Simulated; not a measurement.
# Hf4Br: one candidate of a structure search

Aim: relax a trial structure of Hf4Br and see where it ends.

Computed with an electronic-structure code (DFT PBE, scalar-relativistic, plane waves, PAW, unless a step's input says otherwise).

**1. The structure to begin with**

The structure is tetragonal, space group P4/mmm (No. 123). The conventional cell has a = 4.581 Å, b = 4.581 Å, c = 6.478 Å, α = 90.00°, β = 90.00°, γ = 90.00°. Hf (site symmetry 2mm) has 2 Br at 2.81 Å as nearest neighbours. Br (site symmetry 4/mmm) is surrounded by 8 Hf at 2.81 Å.

As a file:

```cif
data_structure
_symmetry_space_group_name_H-M 'P 1'
_symmetry_Int_Tables_number 1
_cell_length_a 4.5805
_cell_length_b 4.5805
_cell_length_c 6.4779
_cell_angle_alpha 90.000
_cell_angle_beta 90.000
_cell_angle_gamma 90.000
_cell_volume 135.91
loop_
_atom_site_label
_atom_site_type_symbol
_atom_site_fract_x
_atom_site_fract_y
_atom_site_fract_z
_atom_site_occupancy
Hf1 Hf 0.50000 0.00000 0.25000 1
Hf2 Hf 0.00000 0.50000 0.75000 1
Hf3 Hf 0.50000 0.00000 0.75000 1
Hf4 Hf 0.00000 0.50000 0.25000 1
Br1 Br 0.00000 0.00000 0.00000 1
```

The cell is invented: ordered vacancies on the anion sites of antifluorite (P4/mmm, No. 123). Its size is a rough estimate.

**2. The guess as it stands, on a coarse mesh**

The input, input.yaml:

```yaml
crystal:
  lattice:
    - [4.58054582, 0.0, 0.0]
    - [0.0, 4.58054582, 0.0]
    - [0.0, 0.0, 6.47787002]
  atoms:
    - { symbol: Hf, position: [0.5, 0.0, 0.25] }
    - { symbol: Hf, position: [0.0, 0.5, 0.75] }
    - { symbol: Hf, position: [0.5, 0.0, 0.75] }
    - { symbol: Hf, position: [0.0, 0.5, 0.25] }
    - { symbol: Br, position: [0.0, 0.0, 0.0] }
basis:
  ecutwfc: 420
kpoints:
  mp_grid: { grid: [4, 4, 4] }
hamiltonian:
  xc: pbe
scf:
  occupations: { method: gaussian, width: 0.1 }
  lower_state_search: "off"
output:
  forces: true
  stress: true
  eigenvalues: true
```

On the command line:

```bash
$ dft run input.yaml --threads 1 --pin off --max-ram 2048MiB --backend cpu --events-out ev --progress --plain --runs-dir out
```

Log, shortened:

```text
[...]
SCF converged after 9 iterations
Free energy (F): -65664.116096 eV
[...]
E sigma→0 (E₀):  -65664.100034 eV
Entropy (-TS):   -0.032124 eV (-6.425 meV/atom)
Fermi energy:    14.276690 eV
[...]
--- Forces (eV/Å), atoms counted from 1 ---
  atom   1  Hf     0.00000000     0.00000000     0.53978534
  atom   2  Hf     0.00000000     0.00000000    -0.53978534
  atom   3  Hf     0.00000000     0.00000000    -0.53978534
  atom   4  Hf     0.00000000     0.00000000     0.53978534
  atom   5  Br    -0.00000000    -0.00000000     0.00000000
[...]
--- Stress (GPa, compression-positive) ---
       -7.117193       0.000000       0.000000
        0.000000      -7.117193       0.000000
        0.000000       0.000000      -6.678975
  P = ⅓ Tr σ = -6.9711 GPa (-69.711 kbar)
--- Band table (eV; the first three rows and the last of 18) ---
[...]
```

It took 21 s on 1 thread of Arm Neoverse N1, shared host; peak memory 0.44 GiB.

From the probe: pressure -7.0 GPa, largest force 0.54 eV/Å, gap on this mesh none (metal). A cheap, loose relaxation comes first.

[end of part 1 of 3]
